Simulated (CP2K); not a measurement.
**CH5NSSi (SMILES SC1N[SiH2]1): PM6**

Aim: the energy difference between two shapes of CH5NSSi at PM6, from 2 runs. 

The results are computed with CP2K 2026.2.

4 further runs of the same task are left out: 1 that didn't finish, 3 set aside as unsound or not needed.

## (1) The structure to begin with

CH5NSSi: 9 atoms, total charge 0, spin state singlet. As SMILES, `SC1N[SiH2]1`. The coordinates come from a GFN2-xTB relaxation. This is one conformer, not always the lowest.

Bond lengths: S1–C2 1.806 Å, C2–N3 1.457 Å, C2–Si4 1.879 Å, N3–Si4 1.722 Å, S1–H5 1.336 Å, C2–H6 1.083 Å, N3–H7 1.008 Å, Si4–H8 1.450 Å, Si4–H9 1.446 Å. Some angles: S1–C2–N3 118.5°, S1–C2–Si4 117.8°, N3–C2–Si4 60.6°, C2–N3–Si4 71.9°, C2–Si4–N3 47.5°, S1–C2–H6 110.7°, N3–C2–H6 114.1°, Si4–C2–H6 126.0°, C2–S1–H5 96.8°, C2–N3–H7 120.6°.

## (2) Energy and forces at PM6

File mol.inp:

```
&global
    project mol
    run_type ENERGY_FORCE
    print_level MEDIUM
&end

&force_eval
    method QS
    &dft
        charge 0
        multiplicity 1
        &qs
            method PM6
            eps_default 1.0E-10
            &se
                &coulomb
                    cutoff [angstrom] 50
                    rc_range [angstrom] 0
                &end
                &exchange
                    cutoff [angstrom] 50
                    rc_range [angstrom] 0
                &end
            &end
        &end
        &poisson
            periodic NONE
            poisson_solver ANALYTIC
        &end
        &scf
            scf_guess ATOMIC
            eps_scf 1.0E-06
            max_scf 40
            &ot ON
                minimizer DIIS
                preconditioner FULL_SINGLE_INVERSE
            &end
            &outer_scf
                eps_scf 1.0E-06
                max_scf 8
            &end
        &end
        &print
            &moments
                periodic F
                reference COM
                max_moment 1
            &end
            &mo_cubes
                nlumo 1
                nhomo -1
                write_cube F
            &end
            &hirshfeld OFF
            &end
        &end
    &end
    &subsys
        &cell
            abc [angstrom] 10.8 11.8 12.4
            periodic NONE
        &end
        &coord
            S     -1.139110     0.412020    -1.588620
            C     -0.401960     0.529340     0.055780
            N      1.013580     0.216850     0.206250
            Si     0.106020    -1.068030     0.905880
            H     -0.581810     1.517480    -2.092100
            H     -0.708620     1.444040     0.548430
            H      1.644570     0.306980    -0.574950
            H     -0.192120    -2.296600     0.195910
            H      0.259450    -1.062080     2.343410
        &end
        &topology
            &center_coordinates
            &end
        &end
    &end
    &print
        &forces ON
        &end
    &end
&end
```

Run with:

```sh
OMP_NUM_THREADS=1 cp2k.psmp mol.inp > mol.out
```

The program printed:

```text
CP2K| version string:                                       CP2K version 2026.2
[...]
 GLOBAL| Method name                                                        CP2K
[...]
 GLOBAL| Run type                                                   ENERGY_FORCE
[...]
                             - Atoms:                                          9
[...]
                             - Spherical basis functions:                     31
[...]
 Number of electrons:                                                         24
[...]
     1 OT DIIS     0.80E-01    0.0     0.26516231       -18.2240757860 -1.82E+01
[...]
    32 OT DIIS     0.80E-01    0.0     0.00000092       -22.6525727560 -1.28E-10
  *** SCF run converged in    32 steps ***
  Core-core repulsion energy [eV]:                           1337.40056761520691
  Core Hamiltonian energy [eV]:                              -962.87887898843871
  Two-electron integral energy [eV]:                        -1981.85908245975952
  Electronic energy [eV]:                                   -1953.80842021831813
  Total energy [eV]:                                         -616.40785260311156
  Atomic reference energy [eV]:                               617.74612915698731
  Heat of formation [kcal/mol]:                                30.86139292810321
[...]
 SE_DIPOLE| Moment [Debye]         -1.01873640       1.33627841      -1.05420530
 SE_DIPOLE| Derivative [a.u.]       0.00000000       0.00000000       0.00000000
 *** WARNING in qs_scf_post_se.F:140 :: Printing of MO cube files not ***
 *** implemented for Semi-Empirical method.                           ***
 ENERGY| Total FORCE_EVAL ( QS ) energy [hartree]            -22.652572756132486
 FORCES| Atomic forces [hartree/bohr]
 FORCES|   Atom     x               y               z               |f|
 FORCES|      1  1.97397952E-03 -3.97948167E-03  5.08726730E-03   6.75375141E-03
 FORCES|      2 -3.49019116E-02 -2.43964856E-03 -1.79398422E-03   3.50330372E-02
 FORCES|      3  3.86048392E-02 -2.17576727E-02 -1.20367514E-02   4.59196397E-02
 FORCES|      4 -2.82987251E-03  7.98193661E-03  1.73649205E-03   8.64493465E-03
 FORCES|      5  5.42844993E-04  5.68158406E-03 -6.59345103E-03   8.72058912E-03
 FORCES|      6 -4.13958846E-03  1.33158880E-02  3.63261143E-03   1.44098900E-02
 FORCES|      7  3.06030977E-03  1.24338267E-02  2.04708650E-03   1.29675019E-02
 FORCES|      8  8.49166959E-04 -4.04022068E-03  3.72359468E-03   5.55964253E-03
 FORCES|      9 -3.15976783E-03 -7.19621180E-03  4.19713471E-03   8.90985616E-03
 FORCES| Sum    -5.79397641E-16 -7.28583860E-17 -6.31439345E-16
 FORCES| Total atomic force                                       8.60073030E-16
[...]
```

It took 1.2 s on 1 thread of Arm Neoverse N1, shared host; peak memory 0.14 GiB.

## (3) The distorted shape

File gas.inp:

```
&GLOBAL
   PROJECT_NAME gas
   RUN_TYPE ENERGY_FORCE
   PRINT_LEVEL MEDIUM
&END GLOBAL
&FORCE_EVAL
   METHOD QS
   &DFT
      &QS
         METHOD PM6
         EPS_DEFAULT 1.0E-10
         &SE
            &COULOMB
               CUTOFF [angstrom] 50
               RC_RANGE [angstrom] 0
            &END COULOMB
            &EXCHANGE
               CUTOFF [angstrom] 50
               RC_RANGE [angstrom] 0
            &END EXCHANGE
         &END SE
      &END QS
      &POISSON
         PERIODIC NONE
         POISSON_SOLVER ANALYTIC
      &END POISSON
      &SCF
         SCF_GUESS ATOMIC
         EPS_SCF 1.0E-06
         MAX_SCF 40
         &OT
            MINIMIZER DIIS
            PRECONDITIONER FULL_SINGLE_INVERSE
         &END OT
         &OUTER_SCF
            EPS_SCF 1.0E-06
            MAX_SCF 8
         &END OUTER_SCF
      &END SCF
      &PRINT
         &MOMENTS
            PERIODIC F
            REFERENCE COM
            MAX_MOMENT 1
         &END MOMENTS
         &MO_CUBES
            NLUMO 1
            NHOMO -1
            WRITE_CUBE F
         &END MO_CUBES
         &HIRSHFELD OFF
         &END HIRSHFELD
      &END PRINT
   &END DFT
   &SUBSYS
      &CELL
         ABC 10.8 11.7 12.6
         PERIODIC NONE
      &END CELL
      &COORD
         S     -1.198108     0.285411    -1.542275
         C     -0.495764     0.613013     0.096954
         N      1.025419     0.226722     0.295527
         Si    -0.089919    -1.164368     0.950308
         H     -0.625839     1.538892    -2.148047
         H     -0.663397     1.510884     0.552807
         H      1.552924     0.184618    -0.490008
         H     -0.301934    -2.184957    -0.001705
         H      0.363895    -1.166432     2.411137
      &END COORD
      &TOPOLOGY
         &CENTER_COORDINATES
         &END CENTER_COORDINATES
      &END TOPOLOGY
   &END SUBSYS
   &PRINT
      &FORCES ON
      &END FORCES
   &END PRINT
&END FORCE_EVAL
```

Run with:

```sh
OMP_NUM_THREADS=1 cp2k.psmp gas.inp > gas.out
```

The program printed:

```text
CP2K| version string:                                       CP2K version 2026.2
[...]
 GLOBAL| Method name                                                        CP2K
[...]
 GLOBAL| Run type                                                   ENERGY_FORCE
[...]
                             - Atoms:                                          9
[...]
                             - Spherical basis functions:                     31
[...]
 Number of electrons:                                                         24
[...]
     1 OT DIIS     0.80E-01    0.0     0.25664345       -18.3554594580 -1.84E+01
[...]
    33 OT DIIS     0.80E-01    0.0     0.00000082       -22.6058030817 -1.04E-10
  *** SCF run converged in    33 steps ***
  Core-core repulsion energy [eV]:                           1311.84640493288430
  Core Hamiltonian energy [eV]:                              -958.67509191936506
  Two-electron integral energy [eV]:                        -1936.61299611163349
  Electronic energy [eV]:                                   -1926.98158997518158
  Total energy [eV]:                                         -615.13518504229739
  Atomic reference energy [eV]:                               617.74612915698731
  Heat of formation [kcal/mol]:                                60.20980641363341
[...]
 SE_DIPOLE| Moment [Debye]          0.38735243       2.32457807      -1.17103587
 SE_DIPOLE| Derivative [a.u.]       0.00000000       0.00000000       0.00000000
 *** WARNING in qs_scf_post_se.F:140 :: Printing of MO cube files not ***
 *** implemented for Semi-Empirical method.                           ***
 ENERGY| Total FORCE_EVAL ( QS ) energy [hartree]            -22.605803081773807
 FORCES| Atomic forces [hartree/bohr]
 FORCES|   Atom     x               y               z               |f|
 FORCES|      1  3.14810439E-02  5.93522784E-02 -9.42374432E-03   6.78421405E-02
 FORCES|      2  4.35173073E-02 -8.13192551E-02  7.43311326E-03   9.25301490E-02
 FORCES|      3 -8.33162616E-02 -3.80475478E-02  3.10397332E-02   9.67092570E-02
 FORCES|      4  4.72891288E-02  1.03725014E-01 -1.42418509E-02   1.14882421E-01
 FORCES|      5 -2.41131895E-02 -4.91824053E-02  1.75548580E-02   5.75198047E-02
 FORCES|      6 -1.26088167E-02  3.35094060E-02  1.01693568E-02   3.72193278E-02
 FORCES|      7  1.99069998E-02  6.55940174E-03 -2.87759676E-02   3.56001503E-02
 FORCES|      8 -6.33848268E-03 -2.18007966E-02  5.44850764E-04   2.27100849E-02
 FORCES|      9 -1.58177293E-02 -1.27960957E-02 -1.43003492E-02   2.48684662E-02
 FORCES| Sum     1.56125113E-16  3.88578059E-16  4.16333634E-16
 FORCES| Total atomic force                                       5.90509656E-16
[...]
```

Run time: 1.2 s. Hardware: 1 thread of Arm Neoverse N1, shared host; peak memory 0.14 GiB.

## (4) What came out

At PM6:

```
                                                  quantity          value
                                 first shape: total energy   -22.65257 Eh
                                first shape: dipole moment         1.98 D
    first shape: heat of formation at this unrelaxed shape  30.9 kcal/mol
                     first shape: largest force on an atom     2.361 eV/Å
                             distorted shape: total energy   -22.60580 Eh
                            distorted shape: dipole moment         2.63 D
distorted shape: heat of formation at this unrelaxed shape  60.2 kcal/mol
                 distorted shape: largest force on an atom     5.907 eV/Å
                    energy change with the atoms displaced       1.273 eV
```

In words: With the atoms displaced the energy rises by 1.27 eV (29 kcal/mol). The first shape isn't relaxed at this level, so the change isn't measured from a minimum. The largest force (first shape) is 2.36 eV/Å: the shape isn't a stationary point for this species at this level.
